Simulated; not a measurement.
# Monolayer GaH2N (chair type, a generated structure) with one Ga vacancy in a 2 × 2 cell: simulated STM

The task: relax monolayer GaH2N (chair type, a generated structure) with one Ga vacancy in a 2 × 2 cell and compute the vacuum tail of its states by energy, as an STM tip samples it.

Method: DFT PBE+D3(BJ), scalar-relativistic, plane waves, PAW.

### 1 The system as given

It takes space group P3m1 (No. 156, trigonal). Conventional cell: a = 3.152 Å, b = 3.152 Å, c = 21.193 Å, α = 90.00°, β = 90.00°, γ = 120.00°. Ga (site symmetry 3m) is surrounded by 1 H at 1.53 Å and 3 N at 1.93 Å. N (site symmetry 3m) has 1 H at 1.02 Å as nearest neighbours. H (site symmetry 3m) is surrounded by 1 Ga at 1.53 Å. H (site symmetry 3m) has 1 N at 1.02 Å as nearest neighbours.

As a file:

```
CELL_PARAMETERS angstrom
3.15169 0.00000 0.00000
-1.57584 2.72944 0.00000
0.00000 0.00000 21.19333
ATOMIC_POSITIONS crystal
Ga 0.33333 0.66667 0.50315
N 0.66667 0.33333 0.47279
H 0.33333 0.66667 0.57534
H 0.66667 0.33333 0.42466
```

Free-standing sheet.

### 2 Relaxing the sheet and its cell in the plane

Contents of input.yaml:

```yaml
crystal:
  lattice:
    - [3.15169, 0.0, 0.0]
    - [-1.575845, 2.7294436, 0.0]
    - [0.0, 0.0, 21.1933334747]
  atoms:
    - { symbol: Ga, position: [0.33333333, 0.66666667, 0.50314564] }
    - { symbol: "N", position: [0.66666667, 0.33333333, 0.4727901902] }
    - { symbol: H, position: [0.33333333, 0.66666667, 0.5753381595] }
    - { symbol: H, position: [0.66666667, 0.33333333, 0.4246618405] }
basis:
  ecutwfc: 600.0
  fft_grid_basis: typed
kpoints:
  mp_grid: { grid: [12, 12, 1] }
hamiltonian:
  xc: pbe
  dispersion: d3bj
  pseudopotentials: { kind: paw }
scf:
  occupations: { method: gaussian, width: 0.05 }
output:
  forces: true
  eigenvalues: true
  stress: true
efield:
  axis: 3
  dipole_correction: true
  ramp_width: 0.04
relax:
  adjacent_minimum: "off"
  f_tol: 0.02
  max_steps: 60
  cell: { fix: [c, alpha, beta], stress_tol: 0.05 }
```

The run is started by

```bash
> dft run input.yaml --threads 2 --pin off --max-ram 4423MiB --backend cpu --events-out ev --progress --plain --runs-dir out
```

The program printed:

```text
Warning: RAYON_NUM_THREADS=2 ignored (pool sized by the plan → 2); use --threads N
Engine: dft, x86_64-unknown-linux-gnu
Pseudopotentials: kind: paw
Pseudopotential: Ga, paw, valence charge 13, recommended cutoff 420 eV (normal), Ga.paw
Pseudopotential: N, paw, valence charge 5, recommended cutoff 420 eV (normal), N.paw
Pseudopotential: H, paw, valence charge 1, recommended cutoff 420 eV (normal), H.paw
Functional definition: PBE
  parameter kappa = 0.804
  parameter beta = 0.06672455060314922
  exchange = pbe_x(kappa = kappa, mu = beta*pi^2/3)
  correlation = pbe_c(beta = beta)
Crystal: 4 atoms, lattice volume = 182.313 Å³
Basis set: ecut = 600 eV, 6109 PW (Γ), exchange–correlation on 54×54×360 points (8 copies of the dense FFT grid, shifted against one another)
Bands: 14, of which v1, the nominal top of the filled ones, is band 10 counted from 1 (9 counted from 0)
Symmetry: 6 space group operations
Space group: P3m1 (ITA 156), of the structure as read, at distance tolerance 5.7e-5 Å
k-points: 19 of 144 (time reversal used)
Non-local potential: Ga, projectors of the file, l = 0: 2, l = 1: 2, l = 2: 3, l = 3: 1
Non-local potential: N, projectors of the file, l = 0: 2, l = 1: 2, l = 2: 1
Non-local potential: H, projectors of the file, l = 0: 2, l = 1: 1
PAW form: soft (Blöchl's): semilocal exchange-correlation on the pseudo side does not see the compensation charge
PAW one-centre angular grid: Ga, 590 points (default); XC on 64 Gauss nodes
PAW one-centre angular grid: N, 110 points (default); XC on 64 Gauss nodes
PAW one-centre angular grid: H, 110 points (default); XC on 64 Gauss nodes
Initial density: superposition of atomic densities (neutral atoms: chi_scale 0, normalization atom), corrected by the library's trained network
Initial wavefunctions: pseudopotential atomic-orbital guess
Functional: x = pbe(κ = 0.804, μ = 0.2195149727645171), c = pbe(β = 0.06672455060314922)
SCF iter   1: F=—  HF=-4199.832769 eV  |F-HF|=—  |Δ(HF+E_count)|=         —  Δρ=1.54e-3  dr2=6.88e-3  ethr=1.77e-3  p=-0.153 e·Å  D=-1.52e-1 V/Å  ΔV_dip=3.21 eV  dr2_dipole=1.64e-3  V_vac-E_F(+/−)=6.23/3.02 eV  ⟨swp⟩=6.6  Hψ=1794  notcnv=0
efield: sawtooth ramp at fractional position 0.9800 (placed from the atoms, in the widest stretch of the axis that holds none; the zero of the levels goes with the place), width 0.0400; the density the first Hamiltonian is built on has a dipole p = -0.153 e·Å; the dipole correction subtracts the counter field D = -1.52e-1 V/Å, which shifts the + side's vacuum level by +3.21 eV against the − side's; the planar-averaged density in the ramp window peaks in size at 5.0e-6 e/Å³
preconditioner: auto → none  [insulator: Δε(μ)=3.068 eV  Ē_g=15.679 eV  σ=0.050 eV  W_gap=1.00  n_scr=12 (ndim 8)  ℏωp=12.3 eV  f_vac=0.747  D(μ)=0.00/eV (n_scr^D=0)  ε∞_Penn≈1.6]
SCF iter   2: F=—  HF=-4199.833854 eV  |F-HF|=—  |Δ(HF+E_count)|=   1.08e-3  Δρ=1.02e-3  dr2=3.21e-3  ethr=3.44e-5  p=-0.181 e·Å  D=-1.80e-1 V/Å  ΔV_dip=3.82 eV  dr2_dipole=4.17e-5  V_vac-E_F(+/−)=6.55/2.73 eV  ⟨swp⟩=2.4  Hψ=586  notcnv=0
SCF iter   3: F=—  HF=-4199.834054 eV  |F-HF|=—  |Δ(HF+E_count)|=   2.01e-4  Δρ=4.06e-4  dr2=1.40e-3  ethr=1.60e-5  p=-0.176 e·Å  D=-1.75e-1 V/Å  ΔV_dip=3.71 eV  dr2_dipole=4.35e-4  V_vac-E_F(+/−)=6.38/2.67 eV  ⟨swp⟩=2.7  Hψ=495  notcnv=0
SCF iter   4: F=—  HF=-4199.833754 eV  |F-HF|=—  |Δ(HF+E_count)|=   3.00e-4  Δρ=1.05e-4  dr2=1.55e-5  ethr=6.99e-6  p=-0.188 e·Å  D=-1.87e-1 V/Å  ΔV_dip=3.95 eV  dr2_dipole=3.45e-7  V_vac-E_F(+/−)=6.52/2.57 eV  ⟨swp⟩=2.1  Hψ=413  notcnv=0
SCF iter   5: F=—  HF=-4199.833779 eV  |F-HF|=—  |Δ(HF+E_count)|=   2.45e-5  Δρ=3.96e-5  dr2=1.74e-6  ethr=7.73e-8  p=-0.189 e·Å  D=-1.87e-1 V/Å  ΔV_dip=3.97 eV  dr2_dipole=4.48e-10  V_vac-E_F(+/−)=6.53/2.56 eV  ⟨swp⟩=2.0  Hψ=503  notcnv=0
SCF iter   6: F=—  HF=-4199.833783 eV  |F-HF|=—  |Δ(HF+E_count)|=   4.02e-6  Δρ=1.06e-5  dr2=1.33e-7  ethr=8.69e-9  p=-0.189 e·Å  D=-1.87e-1 V/Å  ΔV_dip=3.97 eV  dr2_dipole=2.81e-9  V_vac-E_F(+/−)=6.53/2.56 eV  ⟨swp⟩=2.0  Hψ=472  notcnv=0
iter 7 did not close the SCF: its close was put off until two iterations running show no level that it waits for move by more than its bar (scf_convergence_deferred on its scf_iter line)
SCF iter   7: F=-4199.833783 eV  HF=-4199.833783 eV  |F-HF|=1.82e-8  |Δ(HF+E_count)|=   2.37e-7  Δρ=4.35e-6  dr2=2.11e-8  ethr=5.00e-10  p=-0.189 e·Å  D=-1.87e-1 V/Å  ΔV_dip=3.97 eV  dr2_dipole=1.48e-11  V_vac-E_F(+/−)=6.53/2.56 eV  ⟨swp⟩=10.2  Hψ=1605  notcnv=0
iter 8 did not close the SCF: its close was put off until two iterations running show no level that it waits for move by more than its bar (scf_convergence_deferred on its scf_iter line)
SCF iter   8: F=-4199.833783 eV  HF=-4199.833783 eV  |F-HF|=4.60e-9  |Δ(HF+E_count)|=   2.65e-8  Δρ=2.21e-6  dr2=7.74e-9  ethr=1.05e-10  p=-0.189 e·Å  D=-1.87e-1 V/Å  ΔV_dip=3.97 eV  dr2_dipole=1.85e-10  V_vac-E_F(+/−)=6.53/2.56 eV  ⟨swp⟩=5.2  Hψ=1330  notcnv=0
iter 9 did not close the SCF: its close was put off until two iterations running show no level that it waits for move by more than its bar (scf_convergence_deferred on its scf_iter line)
SCF iter   9: F=-4199.833783 eV  HF=-4199.833783 eV  |F-HF|=2.96e-10  |Δ(HF+E_count)|=  7.18e-10  Δρ=2.52e-7  dr2=6.89e-11  ethr=3.87e-11  p=-0.189 e·Å  D=-1.87e-1 V/Å  ΔV_dip=3.97 eV  dr2_dipole=2.61e-14  V_vac-E_F(+/−)=6.53/2.56 eV  ⟨swp⟩=2.1  Hψ=862  notcnv=0
SCF iter  10: F=-4199.833783 eV  HF=-4199.833783 eV  |F-HF|=4.55e-11  |Δ(HF+E_count)|=  2.59e-10  Δρ=6.63e-8  dr2=5.99e-12  ethr=1.00e-12  p=-0.189 e·Å  D=-1.87e-1 V/Å  ΔV_dip=3.97 eV  dr2_dipole=6.36e-14  V_vac-E_F(+/−)=6.53/2.56 eV  ⟨swp⟩=1.1  Hψ=673  notcnv=0
SCF 1 converged in 10 iterations: F = -4199.833783 eV  dr2 = 5.99e-12
relax step   1: F+E_penalty+E_count = -4199.83378307 eV  Δ(F+E_penalty+E_count) = +0.000e0 eV  max|allowed force component| = 1.196e0 eV/Å  Δτ_max = 0.0000 Å  P = +1.688 GPa  Ω = 182.313 Å³  fix = [c, alpha, beta]  reactions: c +1.541 GPa  (10 SCF iters, dr2 threshold 1.00e-7 eV, accepted)
[... 15 lines left out ...]
relax step   2: F+E_penalty+E_count = -4199.91307181 eV  Δ(F+E_penalty+E_count) = -7.929e-2 eV  max|allowed force component| = 2.993e-1 eV/Å  Δτ_max = 0.0517 Å  P = +0.644 GPa  Ω = 183.295 Å³  energy of the carried Pulay correction = -2.037e-5 eV  fix = [c, alpha, beta]  reactions: c +0.143 GPa  (7 SCF iters, dr2 threshold 4.00e-7 eV, accepted)
[... 12 lines left out ...]
relax step   3: F+E_penalty+E_count = -4199.92666079 eV  Δ(F+E_penalty+E_count) = -1.359e-2 eV  max|allowed force component| = 3.225e-2 eV/Å  Δτ_max = 0.0031 Å  P = +0.163 GPa  Ω = 187.021 Å³  energy of the carried Pulay correction = -9.663e-5 eV  fix = [c, alpha, beta]  reactions: c -0.003 GPa  (6 SCF iters, dr2 threshold 4.00e-7 eV, accepted)
[... 13 lines left out ...]
relax step   4: F+E_penalty+E_count = -4199.92795851 eV  Δ(F+E_penalty+E_count) = -1.298e-3 eV  max|allowed force component| = 7.183e-3 eV/Å  Δτ_max = 0.0021 Å  P = +0.013 GPa  Ω = 188.706 Å³  energy of the carried Pulay correction = -1.306e-4 eV  fix = [c, alpha, beta]  reactions: c +0.007 GPa  (6 SCF iters, dr2 threshold 1.52e-7 eV, accepted)
[... 16 lines left out ...]
relax step   5: F+E_penalty+E_count = -4199.92808471 eV  Δ(F+E_penalty+E_count) = -1.262e-4 eV  max|allowed force component| = 6.781e-3 eV/Å  Δτ_max = 0.0000 Å  P = +0.013 GPa  Ω = 188.706 Å³  fix = [c, alpha, beta]  reactions: c +0.007 GPa  stress off target by 1.55e-2 GPa on what of the cell is left free  SCF on the basis re-selected at this cell (its energy is not comparable with the rows above)  (8 SCF iters)
basis re-selected at this cell: Δ(F+E_penalty+E_count) = -1.262e-4 eV, ΔP = -0.000 GPa vs the last step (what re-selecting the basis moved, of the pressure what is left beyond the Pulay correction that the steps carried, after the strain that the cell walked since its last selection, with what the two solves' SCF thresholds leave and, on support functions, any second-order correction that the steps lacked; it is no measure of the basis error at this ecutwfc). This SCF's stress stands 1.55e-2 GPa from its target on what of the cell is left free (relax.cell.stress_tol is 5.00e-2 GPa) and its largest allowed force component is 6.78e-3 eV/Å (relax.f_tol is 2.00e-2 eV/Å): within both
SCF converged after 8 iterations
an eigenvalue changed by more than its tolerance at an iteration that met the thresholds in force, so the SCF went on 2 times, its first undamped step at iteration 7: the last check found none over its tolerance
Free energy (F): -4199.928085 eV
Harris-Foulkes:  -4199.928085 eV  (|F-HF|=9.09e-12)
Internal energy: -4199.928085 eV  (E = F + TS)
E sigma→0 (E₀):  -4199.928085 eV
Fermi energy:    -2.332106 eV
Dipole field:    D = -0.156295 V/Å  (p = -0.162993 e·Å, saw-weighted, corrected)
Work function:   Φ+ = 5.9500 eV   Φ− = 2.6376 eV
Levels:          The Fermi level and band energies are counted from a zero that moves with the ramp; work functions are not
--- Per-component energies (eV) ---
  E_band       = -252.942533
  E_kinetic    = 273.561040
  E_local      = -13302.738763  (includes V_loc(G=0)·N_el)
  E_nonlocal   = 476.193188
  E_hartree    = 6446.349872
  E_xc         = -146.137698
  E_vxc        = -156.279495  (∫ρ·V_xc dr)
  E_paw        = -2119.906021  (= ΣΔE_a)
  E_vpaw       = -436.128675  (= ΣTr[D̂ρ^β])
  E_aug_tail   = -0.000101  (compensation charges beyond the density's cutoff)
  E_efield     = 0.012738  (sawtooth field / dipole correction)
  E_vefield    = -0.249537  (∫n·V_field dr)
  E_ewald      = 4173.030320
  E_disp       = -0.292659  (pairwise vdW)
  E_smearing   = -0.000000  (= −TS)
  E_closure    = -0.000000  (closes the sum)
  Σ components = -4199.928085   (vs F -4199.928085, Δ=0.00e0)
--- Forces (eV/Å), atoms counted from 1 ---
  atom   1  Ga     0.00000000    -0.00000000     0.00124317
  atom   2  N      0.00000000    -0.00000000     0.00497837
  atom   3  H      0.00000000     0.00000000     0.00055968
  atom   4  H      0.00000000    -0.00000000    -0.00678091
  max |Σ_I F_I| component: 3.07e-7 eV/Å
--- Stress (GPa, compression-positive) ---
        0.015533       0.000000       0.000000
        0.000000       0.015533       0.000000
        0.000000       0.000000       0.006886
  P = ⅓ Tr σ = 0.0127 GPa (0.127 kbar)
--- Band table (eV; the first three rows and the last of 19) ---
  k-point 0: bands = ["-19.0414", "-16.4202", "-16.4202", "-16.3273", "-16.1567", "-16.1567", "-10.4942", "-5.5579", "-3.8204", "-3.8204", "-0.8444", "0.5582", "1.2818", "2.5501"]
  k-point 1: bands = ["-19.0008", "-16.4120", "-16.4087", "-16.3150", "-16.1577", "-16.1515", "-10.4346", "-5.5411", "-4.2433", "-3.9135", "-0.6208", "0.7705", "1.4787", "2.6688"]
  k-point 2: bands = ["-18.8920", "-16.3874", "-16.3776", "-16.2883", "-16.1599", "-16.1207", "-10.2655", "-5.7014", "-4.9399", "-4.1580", "-0.1564", "1.2728", "2.0128", "3.0013"]
  k-point 18: bands = ["-18.4517", "-16.2996", "-16.2643", "-16.2220", "-16.2159", "-15.4322", "-8.8472", "-8.3409", "-7.0609", "-4.3820", "2.6966", "3.5863", "4.7681", "4.9520"]
--- Relaxed structure (4 steps of the walk, 4 accepted, 1 SCFs on fresh bases) ---
  F+E_penalty+E_count = -4199.92808471 eV   max|allowed force component| = 6.781e-3 eV/Å   (the final SCF, on the basis selected at the relaxed cell)
  cell:  # Å, volume = 188.7055 Å³
    - [3.206471384268691, 4.0546371497929065e-18, -2.0949029423959303e-127]
    - [-1.6032356921343456, 2.776885675284541, -2.9553122378012147e-128]
    - [-1.4087037968455169e-126, -1.0427868918088914e-126, 21.1933334747]
  atoms:
    - { symbol: Ga, position: [0.3333333333333333, 0.6666666666666666, 0.5048224421530788] }
    - { symbol: N, position: [0.6666666666666667, 0.33333333333333337, 0.4707925719913947] }
    - { symbol: H, position: [0.3333333333333333, 0.6666666666666666, 0.5778378929301136] }
    - { symbol: H, position: [0.6666666666666667, 0.33333333333333337, 0.4224829231254128] }
```

Wall time 32 s (2 threads of Intel Xeon Platinum 8488C (Sapphire Rapids), shared host); peak memory 0.56 GiB.

The steps of the relaxation:

```csv
step,energy from step 1 (eV/cell),largest force component (eV/Å)
1,0.0000,1.1963
2,-0.0793,0.2993
3,-0.0929,0.0323
4,-0.0942,0.0072
5,-0.0943,0.0068
```

Step 1 is the start. Step 5 repeats the geometry before it on a plane-wave basis chosen anew for that cell, so its energy need not be comparable with the rows above.

|  | before | after | change |
| --- | --- | --- | --- |
| a (Å) | 3.152 | 3.206 | +1.7 % |
| b (Å) | 3.152 | 3.206 | +1.7 % |
| γ (°) | 120.00 | 120.00 | -0.0 % |
| thickness between outer atoms (Å) | 3.193 | 3.292 | +3.1 % |

A dipole layer in the vacuum cancels the field that periodic copies would set up if the slab's two faces differ.

This gives gap on the mesh 2.98 eV; dipole along +c -0.163 e·Å per cell.

### 3 The cell for the images

Ga vacancy before relaxation. Its planes from the bottom up:

| plane | atoms per cell | height over the lowest (Å) |
| --- | --- | --- |
| 1 | H4 | 0.00 |
| 2 | N4 | 1.02 |
| 3 | Ga3 | 1.75 |
| 4 | H4 | 3.29 |

(Part 1 of 3 ends here.)
